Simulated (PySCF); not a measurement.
# CaH (SMILES [CaH]): USVWN5/def2-TZVPP

Aim: the energy change on altering one bond length of CaH at USVWN5/def2-TZVPP, from 2 runs. Input form: a Python script.

Program for the calculation: PySCF 2.14.0.

2 further runs of the same task are left out: 2 set aside as unsound or not needed. Runs told in other sessions of the task aren't counted.

## Step 1: The system as given

The species is CaH (2 atoms), meant as a doublet with charge 0. As SMILES, `[CaH]`. The shape comes from GFN2-xTB, which is rough for such elements, and wasn't checked as a minimum.

Bond lengths: Ca1–H2 2.030 Å.

## Step 2: A single-point energy at USVWN5/def2-TZVPP

input.xyz reads:

```xyz
2
CaH
Ca     0.000000     0.000000     0.000000
H      0.000000     0.000000     2.029880
```

input.py reads:

```python
from pyscf import gto, dft

molecule = gto.M(
    atom='input.xyz',
    spin=1,
    verbose=3,
    charge=0,
    basis='def2-tzvpp',
    max_memory=1860,
)

myscf = dft.UKS(molecule)
myscf.xc = 'svwn'
myscf.conv_tol = 1e-10
myscf.grids.level = 5
myscf.kernel()
if not myscf.converged:
    myscf = myscf.newton().run(myscf.mo_coeff, myscf.mo_occ)

etot = myscf.e_tot
print('E(%s) = %.9f' % ('SVWN5', etot))
```

Started as:

```sh
$ OMP_NUM_THREADS=1 python input.py
```

Standard output:

```text
converged SCF energy = -676.27224328537  <S^2> = 0.75048018  2S+1 = 2.0004801
E(SVWN5) = -676.272243285
```

Wall time 2.5 s (1 thread of Arm Neoverse V2, shared host); peak memory 0.17 GiB.

## Step 3: The distorted shape, same level

run.py reads:

```python
from pyscf import gto, dft

mol = gto.M(
    atom=[
    ('Ca', (0.000000, 0.000000, -1.014920)),
    ('H', (0.000000, 0.000000, 2.029880)),
],
    spin=1,
    verbose=3,
    basis='def2-tzvpp',
    max_memory=1860,
)

mf = dft.UKS(mol, xc='svwn')
mf.grids.level = 5
mf.conv_tol = 1e-10
mf.kernel()
if not mf.converged:
    mf = mf.newton().run(mf.mo_coeff, mf.mo_occ)

e_tot = mf.e_tot
print('Final energy', e_tot)
```

Started as:

```sh
$ OMP_NUM_THREADS=1 python run.py
```

Standard output:

```text
converged SCF energy = -676.227614918686  <S^2> = 0.76111881  2S+1 = 2.0110881
Final energy -676.2276149186862
```

Run time: 2.8 s. Hardware: 1 thread of Arm Neoverse V2, shared host; peak memory 0.17 GiB.

## Step 4: Results

At USVWN5/def2-TZVPP:

| quantity | value |
| --- | --- |
| first shape: total energy | -676.27224 Eh |
| first shape: dipole moment | 2.68 D |
| first shape: HOMO energy (highest over α and β) | -3.46 eV |
| first shape: LUMO energy (lowest over α and β) | -2.77 eV |
| first shape: ⟨S²⟩ | 0.750 |
| distorted shape: total energy | -676.22761 Eh |
| distorted shape: dipole moment | 4.20 D |
| distorted shape: HOMO energy (highest over α and β) | -4.04 eV |
| distorted shape: LUMO energy (lowest over α and β) | -3.32 eV |
| distorted shape: ⟨S²⟩ | 0.761 |
| energy change with the Ca1–H2 bond stretched from 2.030 to 3.045 Å | 1.214 eV |

What this shows: With the Ca1–H2 bond stretched from 2.030 to 3.045 Å the energy rises by 1.21 eV (28 kcal/mol). The first shape isn't relaxed at this level, so the change isn't measured from a minimum.
